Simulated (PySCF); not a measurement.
# C5H3F3O2: runs on many settings, part 2 of 2

PySCF 2.14.0. Atoms count from 0.

## Step 6: NMR shieldings: LC-wPBE/pcSseg-1 in chloroform

What the job is given:

```
{"job": {"kind": "nmr", "xc": "LC-wPBE", "basis": "pcSseg-1", "solvent": "chloroform", "pop": true, "scf": {"aux": "def2-universal-jkfit"}}, "charge": 0, "multiplicity": 1}
O     -2.437934    -1.358705    -1.030432
C     -1.548835    -0.714285    -0.576227
C     -1.601094     0.632240     0.130275
C     -0.166983     0.880004     0.443762
C      0.528813    -0.157683    -0.017353
C      2.006648    -0.412790     0.034832
F      2.635432     0.599131     0.649755
F      2.549897    -0.527755    -1.181039
F      2.310129    -1.526426     0.708900
O     -0.239327    -1.116469    -0.622502
H     -2.034206     1.390535    -0.524842
H     -2.232103     0.572696     1.019205
H      0.225173     1.739993     0.947938
```

Method: GIAO LC-wPBE/pcSseg-1 NMR shielding, non-relativistic, IEF-PCM chloroform.

The program printed:

```text
final grid: 129384 points
cycle   1  E = -641.5289595822  dE =  2.573e+00  |g| = 1.386e+00  |ddm| = 3.452e+00
cycle   2  E = -641.4540486953  dE =  7.491e-02  |g| = 1.668e+00  |ddm| = 1.643e+00
cycle   3  E = -641.8842479505  dE = -4.302e-01  |g| = 1.297e-01  |ddm| = 9.097e-01
cycle   4  E = -641.8864665994  dE = -2.219e-03  |g| = 8.131e-02  |ddm| = 1.207e-01
cycle   5  E = -641.8875582797  dE = -1.092e-03  |g| = 1.484e-02  |ddm| = 5.294e-02
cycle   6  E = -641.8876131403  dE = -5.486e-05  |g| = 4.240e-03  |ddm| = 1.740e-02
cycle   7  E = -641.8876186274  dE = -5.487e-06  |g| = 1.290e-03  |ddm| = 6.243e-03
cycle   8  E = -641.8876194581  dE = -8.307e-07  |g| = 7.674e-04  |ddm| = 2.398e-03
cycle   9  E = -641.8876195611  dE = -1.030e-07  |g| = 1.876e-04  |ddm| = 8.095e-04
cycle  10  E = -641.8876195679  dE = -6.764e-09  |g| = 7.152e-05  |ddm| = 3.873e-04
cycle  11  E = -641.8876195696  dE = -1.666e-09  |g| = 2.747e-05  |ddm| = 1.134e-04
cycle  12  E = -641.8876195698  dE = -1.978e-10  |g| = 9.520e-06  |ddm| = 3.475e-05
converged SCF energy = -641.8876195698

GIAO shielding tensors (ppm)
atom      isotropic    diamagn.    paramagn.     s11        s22        s33       span
  0 O      -86.310     397.347    -483.657   -388.715   -192.125    321.910    710.624
  1 C        6.130     248.110    -241.980    -99.096     50.019     67.468    166.565
  2 C      152.927     254.391    -101.463    144.520    144.887    169.375     24.855
  3 C       64.888     254.175    -189.287    -40.969     73.814    161.818    202.787
  4 C       36.475     259.309    -222.834    -72.214     87.440     94.200    166.414
  5 C       61.186     238.381    -177.195     49.760     64.377     69.423     19.663
  6 F      267.708     472.869    -205.160    188.307    256.010    358.808    170.501
  7 F      261.445     470.969    -209.524    180.183    261.243    342.910    162.726
  8 F      261.386     470.978    -209.592    180.098    261.179    342.881    162.782
  9 O       82.872     403.700    -320.828    -93.292    151.500    190.407    283.699
 10 H       28.162      28.066       0.096     24.119     26.169     34.197     10.078
 11 H       28.159      28.064       0.095     24.117     26.166     34.194     10.077
 12 H       25.083      32.108      -7.026     22.809     24.445     27.995      5.186
```

It took 25 s on 1 thread of Arm Neoverse V2, shared host; peak memory 1 GiB.

Shifts follow as δ = σ(reference) − σ, with reference shieldings (ppm) from runs at the same level and on the same kind of geometry: ¹H TMS 31.76, ¹³C TMS 191.7. The references are single molecules in the same continuum. Atoms listed in one row are averaged.

```csv
atoms,environment,σ (ppm),δ (ppm)
C1,ester carbonyl carbon,6.1,185.5
C4,alkene carbon bearing oxygen,36.5,155.2
C5,CF3 carbon,61.2,130.5
C3,β carbon of an enol-ether or enamine type C=C,64.9,126.8
C2,sp3 CH2 α to a carbonyl,152.9,38.7
H12,hydrogen on a β carbon of an enol-ether or enamine type C=C,25.08,6.68
"H10, H11",hydrogen on an sp3 CH2 α to a carbonyl,28.16,3.60
O0,ester carbonyl oxygen,-86.3,–
O9,ester alkoxy oxygen,82.9,–
"F6, F7, F8",fluorine of a CF3 group,263.5,–
```

The run also stored atomic charges by several schemes (e):

| atoms | Mulliken | IAO | Hirshfeld | ESP fit |
| --- | --- | --- | --- | --- |
| O0 | -0.35 | -0.43 | -0.27 | -0.57 |
| C1 | 0.42 | 0.54 | 0.23 | 0.80 |
| C2 | -0.20 | -0.34 | -0.06 | -0.30 |
| C3 | -0.14 | -0.17 | -0.05 | -0.09 |
| C4 | 0.02 | 0.12 | 0.03 | 0.01 |
| C5 | 0.85 | 0.80 | 0.25 | 0.41 |
| F6, F7, F8 | -0.24 | -0.27 | -0.09 | -0.14 |
| O9 | -0.40 | -0.31 | -0.11 | -0.32 |

Mayer bond orders: O0–C1 2.12, C1–C2 1.01, C2–C3 1.04, C3–C4 1.75, C4–C5 0.95, C5–F6 1.05, C5–F7 1.05, C5–F8 1.05, C4–O9 0.98, O9–C1 1.03.

Ring of atoms C1, C2, C3, C4, O9: NICS(0) -2.6, NICS(1) -3.2, NICS(1)zz -4.2 ppm (means of both faces).

## Step 7: Side by side: spin-spin couplings

Couplings (Hz), each a mean over the pairs like the one named, with basis size and wall time:

```
                         run   C5–F6  C3–H12  F6–F7  C2–H10  C4–F6  H10–H11  C1–H12  functions  time
               PBE/6-31++G**  -281.4   184.0   80.1   154.9   36.3    -24.5     7.9        198  33 s
KT2/def2-SVPD in cyclohexane  -413.8   236.3  293.7   178.5   74.0    -24.7    12.8        239  29 s
```

## Step 8: Results

This closing draws on all 2 parts.

| quantity | value |
| --- | --- |
| lowest singlet (PBE0/6-31++G**) | 5.54 eV (224 nm), f = 0.001 |
| brightest single state of those computed | state 2, 5.82 eV, f = 0.103 |
| lowest triplet | 3.87 eV |
| potential on the surface of density 0.002 e/bohr³, 1st and 99th percentile | -1.45 V and 1.72 V |
| largest coupling of the table (PBE/6-31++G**) | ¹J(C,F) C5–F6, -281.4 Hz (mean over like pairs) |
| ¹³C shifts against TMS (LC-wPBE/pcSseg-1, chloroform) | 185.5, 155.2, 130.5, 126.8, 38.7 ppm |
| ¹H shifts against TMS (LC-wPBE/pcSseg-1, chloroform, means over atoms taken as alike) | 6.68, 3.60 ppm |
| shieldings of O, F (LC-wPBE/pcSseg-1, chloroform, a mean where the table joins atoms) | O0 -86.3, O9 82.9, F6 263.5 ppm |
| range of J(C5,F6), mean over like pairs | -413.8 to -281.4 Hz |
| property runs in this session | 5, of which 0 failed and 1 gave unsound results |

What this shows: Single values in the summary come from the first sound run of each kind (LC-wPBE/pcSseg-1; PBE0/6-31++G**; PBE/6-31++G**), which need not be the best level. At PBE0/6-31++G**, counted by nearest atom on the grid, the HOMO lies on C3 31 %; C4 24 %, the LUMO on C3, C4 about 21 % each; C1 15 %. Of the pairs tabulated at PBE/6-31++G**, C5–F6 (mean over like pairs) couples most strongly (-281.4 Hz; Fermi contact -258.4 Hz). Couplings across rotatable bonds belong to this one conformer; where others are populated, the observed values are averages. Density functionals describe couplings to fluorine poorly, F–F couplings above all, so those rows are rough. H12 (hydrogen on a β carbon of an enol-ether or enamine type C=C) lies farthest downfield among hydrogen, at 6.68 ppm; olefinic region. At LC-wPBE/pcSseg-1: The widest tensor belongs to O0: span 711 ppm, with a paramagnetic part of -484 ppm. The coupling C5–F6, as a mean over pairs of its kind, runs from -413.8 Hz (KT2/def2-SVPD in cyclohexane) to -281.4 Hz (PBE/6-31++G**). Couplings from bases without tight functions are rough.
